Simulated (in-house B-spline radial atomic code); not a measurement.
**Cf⁹⁵⁺: a scan of exact exchange under G0W0**

Question: is there a share of exact exchange at which G0W0 leaves the highest level of Cf⁹⁵⁺ where the start put it?

Method: RPA, second order, AC-SOSEX and G0W0 (contour deformation) on a scalar-relativistic mean field, all electrons; no spin-orbit coupling, Breit or QED terms, no two-electron picture change. Code: an in-house B-spline radial atomic code, version 1.

### 1 The atom as given

| Quantity | Value |
| --- | --- |
| element | californium (Z = 98) |
| charge | +95 |
| electrons | 3 |
| configuration | [He] 2s1 |
| next ion, run as well | 1s2 |
| Hamiltonian | scalar-relativistic (spin-free one-electron X2C), finite nucleus |
| shares of exact exchange | 0.00, 0.10, 0.20, 0.30, 0.40, 0.50, 0.60, 0.70, 0.80, 0.90, 1.00 |

Outer shells as boxes (Hund's rule):

Cf95+
```
[He] core
2s [↑ ]
```

### 2 The run with 0 % exact exchange

Input settings:

```ini
Z = 98
electrons = 3.0
configuration = [He] 2s1
hamiltonian = x2c
method = pbeh
lmax = 9
exact_exchange_fraction = 0.0
rms_radius = 5.843482606682491
spin_polarised = True
box_radius = 1.3
intervals = 58
```

On the command line:

```console
> python run_gw.py task.json out
```

One command runs all members of the session, one after another, from task.json.

Main fields of the result record, rounded:

```text
status: converged
energies [hartree]:
  mean_field: -12611.13251
  exx_total: -12607.28914
  exchange: -101.0074427
  rpa: -0.31700224
  rpa_summed: -0.31668256
  direct_second_order: -0.31943817
  second_order_exchange: 0.18982874
  sosex: 0.18801631
rpa_by_multipole [hartree]: [-0.123393, -0.16168, -0.0200232, -0.006188, -0.00262443, -0.00131259, -0.00073063, -0.000392403, -0.000220064, -0.000118333]
polarisability [bohr^3: independent particles, RPA]: [9.11852e-06, 8.76427e-06]
gap [hartree]: 165.4798
levels [hartree]:
  - {"name": "2s up", "occ": 1, "e": -1408.622, "sx": -23.73851, "vxc": -16.90661, "sc": -0.1230762, "z": 0.9996607, "qp": -1415.577, "tail": -0.0001414506}
  - {"name": "1s down", "occ": 1, "e": -5494.063, "sx": -86.64704, "vxc": -56.72915, "sc": 0.2124438, "z": 0.9997743, "qp": -5523.768, "tail": -0.0002632585}
  - {"name": "1s up", "occ": 1, "e": -5496.166, "sx": -91.62933, "vxc": -58.84066, "sc": -0.6542445, "z": 0.9633912, "qp": -5529.609, "tail": -0.0002712039}
  - {"name": "2s down", "occ": 0, "e": -1403.158, "sx": -4.973095, "vxc": -11.4499, "sc": -0.1752153, "z": 0.9996342, "qp": -1396.856, "tail": -0.0001414862}
ion_energies [hartree]:
  mean_field: -11195.0945
  exx_total: -11191.83974
  exchange: -86.7312572
  rpa: -0.23133195
  rpa_summed: -0.23109564
  direct_second_order: -0.23237774
  second_order_exchange: 0.11618874
  sosex: 0.11566718
```

Wall time 1.9 s (1 thread of Arm Neoverse N1, shared host); peak memory 0.13 GiB.

In the record, exx_total is the Hartree-Fock functional on the start's orbitals, rpa_summed the RPA energy up to lmax and rpa the same with the tail beyond it, gap the smallest same-spin excitation energy of the start. For a level, e is the start's value, sx and sc the exchange and correlation self-energies, vxc the start's own term, z the quasi-particle weight, and qp = e + sx − vxc + sc + tail. Deeper levels of weight under 0.85 meet poles of the self-energy and are not shown.

The 2s↑ level moves from -38330.55 to -38519.81 eV (weight 1.00).

The largest part of the RPA energy comes from multipole 1 (51 % of the sum).

### 3 The run with 10 % exact exchange

Settings: those of step 2 with these lines changed.

```diff
@@ -6,3 +6,3 @@
 lmax = 9
-exact_exchange_fraction = 0.0
+exact_exchange_fraction = 0.1
 rms_radius = 5.843482606682491
```

Main fields:

```text
status: converged
energies [hartree]:
  mean_field: -12610.75279
  exx_total: -12607.29292
  exchange: -101.0058422
  rpa: -0.31631085
  rpa_summed: -0.31599117
  direct_second_order: -0.318723
  second_order_exchange: 0.18922068
  sosex: 0.18743043
rpa_by_multipole [hartree]: [-0.123251, -0.161141, -0.0200151, -0.00618668, -0.00262409, -0.00131249, -0.000730601, -0.000392401, -0.000220066, -0.000118333]
polarisability [bohr^3: independent particles, RPA]: [9.04364e-06, 8.69542e-06]
gap [hartree]: 167.0009
levels [hartree]:
  - {"name": "2s up", "occ": 1, "e": -1409.307, "sx": -23.73295, "vxc": -17.58628, "sc": -0.1224113, "z": 0.9996649, "qp": -1415.576, "tail": -0.0001414234}
  - {"name": "1s down", "occ": 1, "e": -5497.06, "sx": -86.64569, "vxc": -59.7213, "sc": 0.2113258, "z": 0.9997761, "qp": -5523.773, "tail": -0.0002631544}
  - {"name": "1s up", "occ": 1, "e": -5499.449, "sx": -91.63304, "vxc": -62.12391, "sc": -0.8393095, "z": 0.9486611, "qp": -5529.798, "tail": -0.0003559503}
  - {"name": "2s down", "occ": 0, "e": -1402.514, "sx": -4.96559, "vxc": -10.7929, "sc": -0.1743335, "z": 0.9996388, "qp": -1396.861, "tail": -0.0001414295}
ion_energies [hartree]:
  mean_field: -11194.77266
  exx_total: -11191.84305
  exchange: -86.72990047
  rpa: -0.23114386
  rpa_summed: -0.23090754
  direct_second_order: -0.2321876
  second_order_exchange: 0.11609366
  sosex: 0.11557314
```

Run time: 1.8 s. Hardware: 1 thread of Arm Neoverse N1, shared host; peak memory 0.13 GiB.

Highest level 2s↑: -38349.20 eV in the start, -38519.79 eV after G0W0, weight 1.00.

### 4 The run with 20 % exact exchange

Settings: those of step 3 with these lines changed.

```diff
@@ -6,3 +6,3 @@
 lmax = 9
-exact_exchange_fraction = 0.1
+exact_exchange_fraction = 0.2
 rms_radius = 5.843482606682491
```

Main fields:

```text
status: converged
energies [hartree]:
  mean_field: -12610.37346
  exx_total: -12607.29631
  exchange: -101.0042435
  rpa: -0.3156283
  rpa_summed: -0.31530862
  direct_second_order: -0.31801723
  second_order_exchange: 0.18862184
  sosex: 0.18685322
rpa_by_multipole [hartree]: [-0.123109, -0.16061, -0.020007, -0.00618536, -0.00262375, -0.00131239, -0.000730572, -0.000392399, -0.000220068, -0.000118333]
polarisability [bohr^3: independent particles, RPA]: [8.97011e-06, 8.62777e-06]
gap [hartree]: 168.5215
levels [hartree]:
  - {"name": "2s up", "occ": 1, "e": -1409.992, "sx": -23.72741, "vxc": -18.26589, "sc": -0.1217555, "z": 0.999669, "qp": -1415.576, "tail": -0.0001413966}
  - {"name": "1s down", "occ": 1, "e": -5500.056, "sx": -86.64434, "vxc": -62.71373, "sc": 0.210216, "z": 0.9997779, "qp": -5523.777, "tail": -0.0002630523}
  - {"name": "1s up", "occ": 1, "e": -5502.733, "sx": -91.63674, "vxc": -65.4076, "sc": -1.107414, "z": 0.9236829, "qp": -5530.071, "tail": -0.001316588}
  - {"name": "2s down", "occ": 0, "e": -1401.871, "sx": -4.958094, "vxc": -10.13719, "sc": -0.1734622, "z": 0.9996433, "qp": -1396.866, "tail": -0.0001413732}
ion_energies [hartree]:
  mean_field: -11194.45116
  exx_total: -11191.846
  exchange: -86.72854551
  rpa: -0.2309561
  rpa_summed: -0.23071976
  direct_second_order: -0.23199779
  second_order_exchange: 0.11599876
  sosex: 0.11547926
```

It took 1.7 s on 1 thread of Arm Neoverse N1, shared host; peak memory 0.13 GiB.

G0W0 moves 2s↑ down by 152 eV, to -38519.78 eV.

### 5 The run with 30 % exact exchange

Settings: those of step 4 with these lines changed.

```diff
@@ -6,3 +6,3 @@
 lmax = 9
-exact_exchange_fraction = 0.2
+exact_exchange_fraction = 0.3
 rms_radius = 5.843482606682491
```

Main fields:

```text
status: converged
energies [hartree]:
  mean_field: -12609.99454
  exx_total: -12607.29929
  exchange: -101.0026467
  rpa: -0.31495436
  rpa_summed: -0.31463468
  direct_second_order: -0.31732063
  second_order_exchange: 0.18803197
  sosex: 0.18628444
rpa_by_multipole [hartree]: [-0.122967, -0.160088, -0.0199989, -0.00618403, -0.00262341, -0.00131229, -0.000730543, -0.000392397, -0.00022007, -0.000118334]
polarisability [bohr^3: independent particles, RPA]: [8.89789e-06, 8.56128e-06]
gap [hartree]: 170.0418
levels [hartree]:
  - {"name": "2s up", "occ": 1, "e": -1410.678, "sx": -23.72187, "vxc": -18.94544, "sc": -0.1211085, "z": 0.9996731, "qp": -1415.575, "tail": -0.0001413701}
  - {"name": "1s down", "occ": 1, "e": -5503.053, "sx": -86.64299, "vxc": -65.70645, "sc": 0.2091142, "z": 0.9997796, "qp": -5523.781, "tail": -0.0002629523}
  - {"name": "1s up", "occ": 1, "e": -5506.017, "sx": -91.64043, "vxc": -68.69172, "sc": -1.52047, "z": 0.8783602, "qp": -5530.486, "tail": -0.0002467815}
  - {"name": "2s down", "occ": 0, "e": -1401.229, "sx": -4.950608, "vxc": -9.482756, "sc": -0.1726012, "z": 0.9996477, "qp": -1396.87, "tail": -0.0001413173}
ion_energies [hartree]:
  mean_field: -11194.13001
  exx_total: -11191.84861
  exchange: -86.72719234
  rpa: -0.23076866
  rpa_summed: -0.2305323
  direct_second_order: -0.23180831
  second_order_exchange: 0.11590401
  sosex: 0.11538554
```

Wall time 1.8 s (1 thread of Arm Neoverse N1, shared host); peak memory 0.13 GiB.

Highest level 2s↑: -38386.49 eV in the start, -38519.76 eV after G0W0, weight 1.00.

### 6 The run with 40 % exact exchange

Settings: those of step 5 with these lines changed.

```diff
@@ -6,3 +6,3 @@
 lmax = 9
-exact_exchange_fraction = 0.3
+exact_exchange_fraction = 0.4
 rms_radius = 5.843482606682491
```

Main fields:

```text
status: converged
energies [hartree]:
  mean_field: -12609.61601
  exx_total: -12607.30187
  exchange: -101.0010517
  rpa: -0.31428881
  rpa_summed: -0.31396913
  direct_second_order: -0.31663294
  second_order_exchange: 0.18745084
  sosex: 0.18572388
rpa_by_multipole [hartree]: [-0.122826, -0.159574, -0.0199908, -0.00618271, -0.00262307, -0.00131219, -0.000730514, -0.000392395, -0.000220072, -0.000118334]
polarisability [bohr^3: independent particles, RPA]: [8.82695e-06, 8.49591e-06]
gap [hartree]: 171.5617
levels [hartree]:
  - {"name": "2s up", "occ": 1, "e": -1411.363, "sx": -23.71634, "vxc": -19.62493, "sc": -0.1204701, "z": 0.9996771, "qp": -1415.575, "tail": -0.0001413439}
  - {"name": "1s down", "occ": 1, "e": -5506.051, "sx": -86.64165, "vxc": -68.69947, "sc": 0.2080204, "z": 0.9997813, "qp": -5523.785, "tail": -0.0002628543}
  - {"name": "2s down", "occ": 0, "e": -1400.587, "sx": -4.943132, "vxc": -8.829611, "sc": -0.1717503, "z": 0.999652, "qp": -1396.873, "tail": -0.0001412617}
ion_energies [hartree]:
  mean_field: -11193.80921
  exx_total: -11191.85086
  exchange: -86.72584093
  rpa: -0.23058155
  rpa_summed: -0.23034517
  direct_second_order: -0.23161915
  second_order_exchange: 0.11580944
  sosex: 0.11529198
```

It took 1.8 s on 1 thread of Arm Neoverse N1, shared host; peak memory 0.13 GiB.

The 2s↑ level moves from -38405.14 to -38519.75 eV (weight 1.00).

### 7 The run with 50 % exact exchange

Settings: those of step 6 with these lines changed.

```diff
@@ -6,3 +6,3 @@
 lmax = 9
-exact_exchange_fraction = 0.4
+exact_exchange_fraction = 0.5
 rms_radius = 5.843482606682491
```

Main fields:

```text
status: converged
energies [hartree]:
  mean_field: -12609.23788
  exx_total: -12607.30405
  exchange: -100.9994585
  rpa: -0.31363144
  rpa_summed: -0.31331176
  direct_second_order: -0.31595395
  second_order_exchange: 0.18687822
  sosex: 0.18517132
rpa_by_multipole [hartree]: [-0.122684, -0.159067, -0.0199827, -0.00618139, -0.00262273, -0.00131209, -0.000730484, -0.000392393, -0.000220074, -0.000118334]
polarisability [bohr^3: independent particles, RPA]: [8.75724e-06, 8.43164e-06]
gap [hartree]: 173.0811
levels [hartree]:
  - {"name": "2s up", "occ": 1, "e": -1412.048, "sx": -23.71081, "vxc": -20.30436, "sc": -0.1198401, "z": 0.9996809, "qp": -1415.574, "tail": -0.0001413181}
  - {"name": "1s down", "occ": 1, "e": -5509.048, "sx": -86.6403, "vxc": -71.69277, "sc": 0.2069346, "z": 0.999783, "qp": -5523.789, "tail": -0.0002627581}
  - {"name": "2s down", "occ": 0, "e": -1399.947, "sx": -4.935666, "vxc": -8.177748, "sc": -0.1709094, "z": 0.9996563, "qp": -1396.876, "tail": -0.0001412064}
ion_energies [hartree]:
  mean_field: -11193.48875
  exx_total: -11191.85277
  exchange: -86.72449131
  rpa: -0.23039475
  rpa_summed: -0.23015836
  direct_second_order: -0.23143033
  second_order_exchange: 0.11571502
  sosex: 0.11519859
```

Run time: 1.8 s. Hardware: 1 thread of Arm Neoverse N1, shared host; peak memory 0.13 GiB.

The 2s↑ level moves from -38423.78 to -38519.74 eV (weight 1.00).

### 8 The run with 60 % exact exchange

Settings: those of step 7 with these lines changed.

```diff
@@ -6,3 +6,3 @@
 lmax = 9
-exact_exchange_fraction = 0.5
+exact_exchange_fraction = 0.6
 rms_radius = 5.843482606682491
```

Main fields:

```text
status: converged
energies [hartree]:
  mean_field: -12608.86015
  exx_total: -12607.30584
  exchange: -100.9978672
  rpa: -0.31298205
  rpa_summed: -0.31266237
  direct_second_order: -0.31528342
  second_order_exchange: 0.18631389
  sosex: 0.18462658
rpa_by_multipole [hartree]: [-0.122543, -0.158569, -0.0199746, -0.00618007, -0.0026224, -0.00131199, -0.000730455, -0.000392391, -0.000220076, -0.000118335]
polarisability [bohr^3: independent particles, RPA]: [8.68875e-06, 8.36845e-06]
gap [hartree]: 174.6002
levels [hartree]:
  - {"name": "2s up", "occ": 1, "e": -1412.733, "sx": -23.70529, "vxc": -20.98373, "sc": -0.1192184, "z": 0.9996848, "qp": -1415.574, "tail": -0.0001412927}
  - {"name": "1s down", "occ": 1, "e": -5512.045, "sx": -86.63896, "vxc": -74.68635, "sc": 0.2058565, "z": 0.9997847, "qp": -5523.792, "tail": -0.0002626638}
  - {"name": "2s down", "occ": 0, "e": -1399.306, "sx": -4.928209, "vxc": -7.527166, "sc": -0.1700782, "z": 0.9996605, "qp": -1396.878, "tail": -0.0001411515}
ion_energies [hartree]:
  mean_field: -11193.16865
  exx_total: -11191.85433
  exchange: -86.72314345
  rpa: -0.23020828
  rpa_summed: -0.22997187
  direct_second_order: -0.23124183
  second_order_exchange: 0.11562077
  sosex: 0.11510535
```

Run time: 1.7 s. Hardware: 1 thread of Arm Neoverse N1, shared host; peak memory 0.13 GiB.

Highest level 2s↑: -38442.42 eV in the start, -38519.72 eV after G0W0, weight 1.00.

(Part 1 of 2 ends here.)
